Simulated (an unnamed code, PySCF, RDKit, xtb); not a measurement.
# Which structure has the formula GaP2H2O?, part 2 of 2

Task: start from the formula GaP2H2O (odd number of electrons), draw up candidate structures, narrow them down in stages, and characterise the one that lies lowest at 298.15 K.

xtb, the unnamed code and PySCF; isolated molecules. Earlier steps stand in the parts before.

## 10. Last filter: a higher level

Single points at CCSD(T)/def2-SVP + MP2/def2-TZVPP - MP2/def2-SVP on the refined geometries decide the order.

c440b, CCSD(T)/def2-SVP:

File input.yaml:

```yaml
crystal:
  periodic: [false, false, false]
  atoms:
    - {symbol: Ga, position_ang: [-4.610374, 0.639853, 1.661668]}
    - {symbol: O, position_ang: [-3.010702, 0.858770, 0.755344]}
    - {symbol: P, position_ang: [-1.522746, 1.007613, 0.064730]}
    - {symbol: P, position_ang: [-0.678875, -0.995012, 0.643457]}
    - {symbol: H, position_ang: [0.557962, -0.778688, -0.067372]}
    - {symbol: H, position_ang: [-1.257916, -1.747820, -0.448072]}
basis:
  gaussian: {orbitals: def2-SVP}
magnetization: {spin_polarized: true, initial_magnetization: 1}
scf: {omitted_lower_state_checks: [cluster_reference]}
correlation: {method: ccsd_t, frozen_orbitals: {H: 0, Ga: 9, P: 5, O: 1}}
total_charge: 0
```

On the command line:

```bash
$ dft run input.yaml --threads 2 --pin off --max-ram 4350MiB --events-out events.jsonl --progress --plain --runs-dir runs
```

The log of the run, shortened:

```text
Warning: RAYON_NUM_THREADS=2 ignored (pool sized by the plan → 2); use --threads N
Functional definition: HF
  name "HF"
[...]
870 factors; integrals over basis functions are off by at most 8.8e-4 eV
[...]
mean field -72933.61008450 eV, -2680.2607344287 hartree, gradient 5.7e-6 eV, S^2 0.767264; 2 other end points of the search recorded, 0 dependent functions left out
20 core orbitals not correlated: weight in the atoms' cores, before any rotation towards them, 1.000 or more for the frozen orbitals, at most 0.000 for the correlated occupied ones
reference -72933.61008450 eV, -2680.2607344287 hartree; 16, 15 occupied and 56, 57 virtual orbitals, 870 factors
second order -15.92372524 eV of doubles, -0.00000000 eV of singles
cycle   1  -15.96699931 eV  change   -4.3e-2 eV  update   1.4e-1
[...]
cycle  12  -16.80063070 eV  change    2.2e-6 eV  update   2.7e-5
perturbative correction -0.58376824 eV, -0.0214530870 hartree
Total energy: -72950.99448343 eV, -2680.8995993061 hartree
Checks for a lower state left out: cluster_reference
```

Wall time 19 s (2 threads of Intel Xeon Platinum 8259CL at 2.50GHz (Skylake/Cascade Lake), shared host); peak memory 0.56 GiB.

## 11. c440b at MP2/def2-TZVPP

input.yaml: that of step 10 with these lines changed.

```diff
@@ -10,6 +10,5 @@
 basis:
-  gaussian: {orbitals: def2-SVP}
+  gaussian: {orbitals: def2-TZVPP}
+total_charge: 0
 magnetization: {spin_polarized: true, initial_magnetization: 1}
-scf: {omitted_lower_state_checks: [cluster_reference]}
-correlation: {method: ccsd_t, frozen_orbitals: {H: 0, Ga: 9, P: 5, O: 1}}
-total_charge: 0
+correlation: {method: mp2, frozen_orbitals: {H: 0, Ga: 9, P: 5, O: 1}}
```

On the command line:

```bash
$ dft run input.yaml --threads 2 --pin off --max-ram 4350MiB --events-out events.jsonl --progress --plain --runs-dir runs
```

The log of the run:

```text
Warning: RAYON_NUM_THREADS=2 ignored (pool sized by the plan → 2); use --threads N
Functional definition: HF
  name "HF"
  exchange = exact_x
  correlation = 0
1175 factors; integrals over basis functions are off by at most 6.3e-4 eV
mean field evaluation 1: about -72945.7480 eV, gradient 2.8e1 eV
mean field evaluation 2: about -72945.7663 eV, gradient 2.8e1 eV
mean field evaluation 4: about -72949.4479 eV, gradient 3.1e0 eV
mean field evaluation 8: about -72949.5990 eV, gradient 2.2e-1 eV
mean field evaluation 16: about -72949.3504 eV, gradient 1.6e0 eV
mean field -72949.60024471 eV, -2680.8483619781 hartree, gradient 3.4e-6 eV, S^2 0.774652; 2 other end points of the search recorded, 0 dependent functions left out
20 core orbitals not correlated: weight in the atoms' cores, before any rotation towards them, 1.000 or more for the frozen orbitals, at most 0.000 for the correlated occupied ones
reference -72949.60024471 eV, -2680.8483619781 hartree; 16, 15 occupied and 155, 156 virtual orbitals, 1175 factors
second order -19.33087345 eV of doubles, -0.00000000 eV of singles
Total energy: -72968.93111816 eV, -2681.5587584745 hartree
```

Run time: 13 s. Hardware: 2 threads of Intel Xeon Platinum 8259CL at 2.50GHz (Skylake/Cascade Lake), shared host; peak memory 0.57 GiB.

## 12. c704b at CCSD(T)/def2-SVP

File input.yaml:

```yaml
crystal:
  periodic: [false, false, false]
  atoms:
    - {symbol: Ga, position_ang: [-1.895942, -2.043052, 2.599764]}
    - {symbol: O, position_ang: [-2.297755, -0.910453, 1.208291]}
    - {symbol: P, position_ang: [-0.684574, 1.019488, -0.734371]}
    - {symbol: P, position_ang: [-2.508981, -0.018329, -0.167204]}
    - {symbol: H, position_ang: [-3.210944, 1.144817, 0.336686]}
    - {symbol: H, position_ang: [0.076312, -0.205527, -0.620433]}
basis:
  gaussian: {orbitals: def2-SVP}
magnetization: {spin_polarized: true, initial_magnetization: 1}
correlation: {method: ccsd_t, frozen_orbitals: {H: 0, Ga: 9, P: 5, O: 1}}
scf: {omitted_lower_state_checks: [cluster_reference]}
```

On the command line:

```bash
$ dft run input.yaml --threads 2 --pin off --max-ram 4350MiB --events-out events.jsonl --progress --plain --runs-dir runs
```

The log of the run, shortened:

```text
Warning: RAYON_NUM_THREADS=2 ignored (pool sized by the plan → 2); use --threads N
Functional definition: HF
  name "HF"
[...]
867 factors; integrals over basis functions are off by at most 1.1e-3 eV
[...]
mean field -72933.36436488 eV, -2680.2517043995 hartree, gradient 1.9e-6 eV, S^2 0.768947; 2 other end points of the search recorded, 0 dependent functions left out
20 core orbitals not correlated: weight in the atoms' cores, before any rotation towards them, 1.000 or more for the frozen orbitals, at most 0.000 for the correlated occupied ones
reference -72933.36436488 eV, -2680.2517043995 hartree; 16, 15 occupied and 56, 57 virtual orbitals, 867 factors
second order -15.89532759 eV of doubles, -0.00000000 eV of singles
cycle   1  -15.95138463 eV  change   -5.6e-2 eV  update   1.4e-1
[...]
cycle  14  -16.77458682 eV  change   -1.2e-5 eV  update   2.0e-5
perturbative correction -0.58125196 eV, -0.0213606156 hartree
Total energy: -72950.72020366 eV, -2680.8895197104 hartree
Checks for a lower state left out: cluster_reference
```

Run time: 18 s. Hardware: 2 threads of Intel Xeon Platinum 8259CL at 2.50GHz (Skylake/Cascade Lake), shared host; peak memory 0.56 GiB.

## 13. Putting it together

Energies in kcal/mol from c440b; G adds the thermal terms to the CCSD(T)/def2-SVP + MP2/def2-TZVPP - MP2/def2-SVP energy. The columns left of the relaxed level are at the tight-binding geometries.

```
label        SMILES     spin  GFN2-xTB  HF/STO-3G  r2SCAN-D4/def2-SVP  PBE-D3(BJ)/def2-SVP  HF/def2-SVP  MP2/def2-SVP  CCSD(T)/def2-SVP + MP2/def2-TZVPP - MP2/def2-SVP    G  share at equilibrium     T1
c440b   P[P][O][Ga]  doublet       0.0        0.0                 0.0                  0.0          0.0           0.0                                               0.0  0.0               100.0 %  0.020
c243b  [PH]P[O][Ga]  doublet       2.2       10.8                 5.7                  6.2          4.1           5.5                                               4.7  4.7               < 0.1 %  0.020
c704b  [PH]P[O][Ga]  doublet       4.1        9.9                 6.0                  6.1          5.7           6.3                                               5.7  5.9               < 0.1 %  0.021
```

Lowest found: c440b, `P[P][O][Ga]`, a doublet of point group C1. Bond lengths: Ga1–O2 1.852 Å, O2–P3 1.647 Å, P3–P4 2.249 Å, P4–H5 1.443 Å, P4–H6 1.447 Å. Angles: Ga1–O2–P3 175.1°, O2–P3–P4 98.7°, P3–P4–H5 93.5°, P3–P4–H6 96.8°, H5–P4–H6 92.8°.

```xyz
6

Ga   -4.6104    0.6399    1.6617
O    -3.0107    0.8588    0.7553
P    -1.5227    1.0076    0.0647
P    -0.6789   -0.9950    0.6435
H     0.5580   -0.7787   -0.0674
H    -1.2579   -1.7478   -0.4481
```

## 14. Density, orbitals and dipole (PBE0/def2-TZVPD)

File input.yaml:

```yaml
crystal:
  periodic: [false, false, false]
  atoms:
    - symbol: Ga
      position_ang: [-4.610374, 0.639853, 1.661668]
    - symbol: O
      position_ang: [-3.010702, 0.858770, 0.755344]
    - symbol: P
      position_ang: [-1.522746, 1.007613, 0.064730]
    - symbol: P
      position_ang: [-0.678875, -0.995012, 0.643457]
    - symbol: H
      position_ang: [0.557962, -0.778688, -0.067372]
    - symbol: H
      position_ang: [-1.257916, -1.747820, -0.448072]
basis:
  gaussian:
    orbitals: def2-TZVPD
magnetization:
  spin_polarized: true
  initial_magnetization: 1
hamiltonian:
  xc: {name: PBE0}
output: {forces: true, orbitals: {seedname: orbitals}}
```

On the command line:

```bash
$ dft run input.yaml --threads 2 --pin off --max-ram 4350MiB --events-out events.jsonl --progress --plain --runs-dir runs
```

The log of the run, shortened:

```text
Warning: RAYON_NUM_THREADS=2 ignored (pool sized by the plan → 2); use --threads N
Functional definition: PBE0
  name "PBE0"
[...]
1294 factors; their error is unknown
[...]
mean field -73021.11351957 eV, -2683.4764263557 hartree, gradient 5.0e-5 eV, S^2 0.757240; 0 other end points of the search recorded, 0 dependent functions left out
[...]
reference -73021.11355467 eV, -2683.4764276456 hartree; 36, 35 occupied and 162, 163 virtual orbitals, 1294 factors
Total energy: -73021.11355467 eV, -2683.4764276456 hartree
Atom 0 at    -4.610374     0.639853     1.661668 Å, force     0.337827     0.052459    -0.186981 eV/Å
Atom 1 at    -3.010702     0.858770     0.755344 Å, force     0.719241     0.094267    -0.315852 eV/Å
Atom 2 at    -1.522746     1.007613     0.064730 Å, force    -0.933229    -0.522921     0.623027 eV/Å
Atom 3 at    -0.678875    -0.995012     0.643457 Å, force     0.059966     0.207740    -0.663326 eV/Å
Atom 4 at     0.557962    -0.778688    -0.067372 Å, force    -0.343547    -0.052615     0.221931 eV/Å
Atom 5 at    -1.257916    -1.747820    -0.448072 Å, force     0.159742     0.221071     0.321200 eV/Å
Dipole moment:    -0.435186    -0.034202     0.125070 e Å
```

It took 13 s on 2 threads of Intel Xeon Platinum 8259CL at 2.50GHz (Skylake/Cascade Lake), shared host; peak memory 0.8 GiB.

## 15. Frequencies after a tight-binding relaxation (GFN2-xTB)

File start.xyz:

```xyz
6
c440b
Ga    -4.610374     0.639853     1.661668
O     -3.010702     0.858770     0.755344
P     -1.522746     1.007613     0.064730
P     -0.678875    -0.995012     0.643457
H      0.557962    -0.778688    -0.067372
H     -1.257916    -1.747820    -0.448072
```

On the command line:

```bash
$ xtb start.xyz --gfn 2 --ohess tight --uhf 1
```

The log of the run, shortened:

```text
* xtb version 6.7.1
[...]
          :  # basis functions                  36          :
[...]
          :  # electrons                        21          :
[...]
          :  Hamiltonian                  GFN2-xTB          :
[...]
          :  net charge                          0          :
          :  unpaired electrons                  1          :
[...]
   *** convergence criteria satisfied after 11 iterations ***
[...]
   *** GEOMETRY OPTIMIZATION CONVERGED AFTER 12 ITERATIONS ***
[...]
   *** convergence criteria satisfied after 3 iterations ***
[...]
         ::                     SUMMARY                     ::
         :::::::::::::::::::::::::::::::::::::::::::::::::::::
         :: total energy             -11.396632539484 Eh    ::
         :: gradient norm              0.000199374781 Eh/a0 ::
         :: HOMO-LUMO gap              3.060507333173 eV    ::
         ::.................................................::
         :: SCC energy               -11.433170278686 Eh    ::
         :: -> isotropic ES            0.039539849736 Eh    ::
         :: -> anisotropic ES         -0.009420329537 Eh    ::
         :: -> anisotropic XC          0.004517116556 Eh    ::
         :: -> dispersion             -0.005298016968 Eh    ::
         :: repulsion energy           0.036537739201 Eh    ::
         :: add. restraining           0.000000000000 Eh    ::
         :: total charge               0.000000000000 e     ::
         :::::::::::::::::::::::::::::::::::::::::::::::::::::
[...]
        11        1.0000           -0.3048965              -8.2967 (HOMO)
        12                         -0.1924249              -5.2361 (LUMO)
[...]
     #   Z          covCN         q      C6AA      α(0)
     1  31 Ga       0.801     0.388   318.731    45.669
     2   8 O        1.564    -0.466    22.226     6.361
     3  15 P        1.832     0.118   173.722    24.898
     4  15 P        2.934    -0.080   163.908    23.002
     5   1 H        0.977     0.001     3.040     2.725
     6   1 H        0.976     0.040     2.448     2.445
[...]
          | TOTAL ENERGY              -11.396632539484 Eh   |
          | TOTAL ENTHALPY            -11.368294569638 Eh   |
          | TOTAL FREE ENERGY         -11.407899661603 Eh   |
          | GRADIENT NORM               0.000199389271 Eh/α |
[...]
```

## 16. Electronic excitations (TD-PBE0/def2-SVPD)

File calc.py:

```python
from pyscf import gto, dft, tdscf

mol = gto.M(
    atom=[
    ('Ga', (-4.610374, 0.639853, 1.661668)),
    ('O', (-3.010702, 0.858770, 0.755344)),
    ('P', (-1.522746, 1.007613, 0.064730)),
    ('P', (-0.678875, -0.995012, 0.643457)),
    ('H', (0.557962, -0.778688, -0.067372)),
    ('H', (-1.257916, -1.747820, -0.448072)),
],
    verbose=3,
    basis='def2-svpd',
    max_memory=3100,
    spin=1,
)

myscf = dft.UKS(mol)
myscf.xc = 'pbe0'
myscf = myscf.density_fit(auxbasis='def2-universal-jkfit')
myscf.grids.level = 2
myscf.max_cycle = 100
myscf.kernel()
if not myscf.converged:
    myscf = myscf.newton().run(myscf.mo_coeff, myscf.mo_occ)

e_final = myscf.e_tot
print('E = %.10f Eh' % e_final)

td = tdscf.TDA(myscf)
td.nstates = 5
td.kernel()
td.analyze()
roots = td.e * 27.211386
osc = td.oscillator_strength()
print('state   eV      nm      f')
for i, (w, f) in enumerate(zip(roots, osc), 1):
    print('%3d %9.4f %8.1f %9.5f' % (i, w, 1239.842 / w, f))
```

On the command line:

```bash
$ OMP_NUM_THREADS=2 python calc.py
```

The log of the run:

```text
WARN: HOMO -0.179871099854291 >= LUMO -0.179871099854291

converged SCF energy = -2682.90915234169  <S^2> = 0.75618797  2S+1 = 2.0061784
E = -2682.9091523417 Eh
Excitation energies (eV)
[2.6487067  2.90130574 3.03495286 3.58793326 3.77494444]

** Excitation energies and oscillator strengths **
state   eV      nm      f
  1    2.6487    468.1   0.00462
  2    2.9013    427.3   0.00064
  3    3.0350    408.5   0.03802
  4    3.5879    345.6   0.00263
  5    3.7749    328.4   0.00079
```

The roots found:

```
excited state  energy (eV)  strength
            1        2.649    0.0046
            2        2.901    0.0006
            3        3.035    0.0380
            4        3.588    0.0026
            5        3.775    0.0008
```

## 17. The cation at the same geometry (PBE0/def2-TZVPD)

File input.yaml:

```yaml
crystal:
  periodic: [false, false, false]
  atoms:
    - {symbol: Ga, position_ang: [-4.610374, 0.639853, 1.661668]}
    - {symbol: O, position_ang: [-3.010702, 0.858770, 0.755344]}
    - {symbol: P, position_ang: [-1.522746, 1.007613, 0.064730]}
    - {symbol: P, position_ang: [-0.678875, -0.995012, 0.643457]}
    - {symbol: H, position_ang: [0.557962, -0.778688, -0.067372]}
    - {symbol: H, position_ang: [-1.257916, -1.747820, -0.448072]}
basis:
  gaussian:
    orbitals: def2-TZVPD
total_charge: 1
hamiltonian:
  xc: {name: PBE0}
```

On the command line:

```bash
$ dft run input.yaml --threads 2 --pin off --max-ram 4350MiB --events-out events.jsonl --progress --plain --runs-dir runs
```

The log of the run:

```text
Warning: RAYON_NUM_THREADS=2 ignored (pool sized by the plan → 2); use --threads N
Functional definition: PBE0
  name "PBE0"
  parameter a = 0.25
  parameter kappa = 0.804
  parameter beta = 0.06672455060314922
  exchange = (1 - a)*pbe_x(kappa = kappa, mu = beta*pi^2/3) + a*exact_x
  correlation = pbe_c(beta = beta)
1294 factors; their error is unknown
mean field evaluation 1: about -72998.3001 eV, gradient 9.3e1 eV
mean field evaluation 2: about -72879.3810 eV, gradient 2.0e2 eV
mean field evaluation 4: about -73012.7036 eV, gradient 1.9e1 eV
mean field evaluation 8: about -73013.5249 eV, gradient 1.6e-1 eV
mean field evaluation 16: about -73013.7540 eV, gradient 5.6e-4 eV
mean field -73013.75404038 eV, -2683.2059704841 hartree, gradient 2.5e-5 eV, S^2 0.000000; 0 other end points of the search recorded, 0 dependent functions left out
reference -73013.75407378 eV, -2683.2059717114 hartree; 35, 35 occupied and 163, 163 virtual orbitals, 1294 factors
Total energy: -73013.75407378 eV, -2683.2059717114 hartree
```

Wall time 5.1 s (2 threads of Intel Xeon Platinum 8259CL at 2.50GHz (Skylake/Cascade Lake), shared host).

Difference from the parent: 7.36 eV. Only this spin of the product was run; a higher spin can lie lower.

## 18. The anion at the same geometry (PBE0/def2-TZVPD)

File input.yaml:

```yaml
crystal:
  periodic: [false, false, false]
  atoms:
    - symbol: Ga
      position_ang: [-4.610374, 0.639853, 1.661668]
    - symbol: O
      position_ang: [-3.010702, 0.858770, 0.755344]
    - symbol: P
      position_ang: [-1.522746, 1.007613, 0.064730]
    - symbol: P
      position_ang: [-0.678875, -0.995012, 0.643457]
    - symbol: H
      position_ang: [0.557962, -0.778688, -0.067372]
    - symbol: H
      position_ang: [-1.257916, -1.747820, -0.448072]
basis:
  gaussian: {orbitals: def2-TZVPD}
total_charge: -1
hamiltonian: {xc: {name: PBE0}}
scf: {lower_state_search: off}
```

On the command line:

```bash
$ dft run input.yaml --threads 2 --pin off --max-ram 4350MiB --events-out events.jsonl --progress --plain --runs-dir runs
```

The log of the run, shortened:

```text
Warning: RAYON_NUM_THREADS=2 ignored (pool sized by the plan → 2); use --threads N
Functional definition: PBE0
  name "PBE0"
[...]
1294 factors; their error is unknown
[...]
mean field -73021.83827420 eV, -2683.5030605970 hartree, gradient 8.5e-6 eV, S^2 0.000000; 0 other end points of the search recorded, 0 dependent functions left out
reference -73021.83830828 eV, -2683.5030618497 hartree; 36, 36 occupied and 162, 162 virtual orbitals, 1294 factors
Total energy: -73021.83830828 eV, -2683.5030618497 hartree
Checks for a lower state left out: stability, starts, cluster_reference, orbital_swaps, neighbouring_geometries, increment
```

Wall time 3.6 s (2 threads of Intel Xeon Platinum 8259CL at 2.50GHz (Skylake/Cascade Lake), shared host).

Parent less the species with the added electron: 0.72 eV.

## 19. The quartet at the same geometry (PBE0/def2-TZVPD)

File input.yaml:

```yaml
crystal:
  periodic: [false, false, false]
  atoms:
    - {symbol: Ga, position_ang: [-4.610374, 0.639853, 1.661668]}
    - {symbol: O, position_ang: [-3.010702, 0.858770, 0.755344]}
    - {symbol: P, position_ang: [-1.522746, 1.007613, 0.064730]}
    - {symbol: P, position_ang: [-0.678875, -0.995012, 0.643457]}
    - {symbol: H, position_ang: [0.557962, -0.778688, -0.067372]}
    - {symbol: H, position_ang: [-1.257916, -1.747820, -0.448072]}
basis:
  gaussian:
    orbitals: def2-TZVPD
hamiltonian:
  xc: {name: PBE0}
magnetization:
  spin_polarized: true
  initial_magnetization: 3
```

On the command line:

```bash
$ dft run input.yaml --threads 2 --pin off --max-ram 4350MiB --events-out events.jsonl --progress --plain --runs-dir runs
```

The log of the run, shortened:

```text
Warning: RAYON_NUM_THREADS=2 ignored (pool sized by the plan → 2); use --threads N
Functional definition: PBE0
  name "PBE0"
[...]
1294 factors; their error is unknown
[...]
mean field -73017.34833736 eV, -2683.3380584617 hartree, gradient 4.8e-6 eV, S^2 3.760645; 13 other end points of the search recorded, 0 dependent functions left out
reference -73017.34837110 eV, -2683.3380597015 hartree; 37, 34 occupied and 161, 164 virtual orbitals, 1294 factors
Total energy: -73017.34837110 eV, -2683.3380597015 hartree
```

Wall time 76 s (2 threads of Intel Xeon Platinum 8259CL at 2.50GHz (Skylake/Cascade Lake), shared host); peak memory 1.2 GiB.

It lies 3.77 eV above the doublet.

## 20. Outcome

The summary covers parts 1 to 2.

| quantity | value |
| --- | --- |
| lowest structure found | P[P][O][Ga], doublet, C1 |
| next finalist | [PH]P[O][Ga], doublet, 4.7 kcal/mol higher in G |
| share at equilibrium, among the finalists | 100.0 % |
| funnel | 188 starts, 80 minima at GFN2-xTB, 5 screening runs, 3 rescued, 6 relaxed, 3 ranked |
| harmonic wavenumbers, lowest and highest (PBE-D3(BJ)/def2-SVP) | 31 and 2314 cm⁻¹ |
| rotational constants, same geometry | 0.2352, 0.03295, 0.02911 cm⁻¹ |
| dipole moment (PBE0/def2-TZVPD) | 2.18 D |
| HOMO energy (highest over α and β) (PBE0/def2-TZVPD) | -5.47 eV |
| LUMO energy (lowest over α and β) (PBE0/def2-TZVPD) | -2.22 eV |
| lowest excitation (TD-PBE0/def2-SVPD) | 2.65 eV (f = 0.005) |
| strongest of the states computed, same level | 3.03 eV (f = 0.038) |
| vertical ionisation energy (to the singlet cation) | 7.36 eV |
| vertical electron affinity | 0.72 eV |
| vertical quartet less doublet | +3.77 eV |

What this shows: The lowest structure found is `P[P][O][Ga]`. Among the finalists first place is clear (4.7 kcal/mol); structures outside the list aren't covered. GFN2-xTB, HF/STO-3G, r2SCAN-D4/def2-SVP, PBE-D3(BJ)/def2-SVP, HF/def2-SVP and MP2/def2-SVP already put its bonding pattern lowest among the structures in one piece. 2 minima inside the window were never screened. Lowest found is not proven lowest: the search is finite, and each finalist counts with one conformer. Patterns outside the rules of the enumeration were met only by chance.
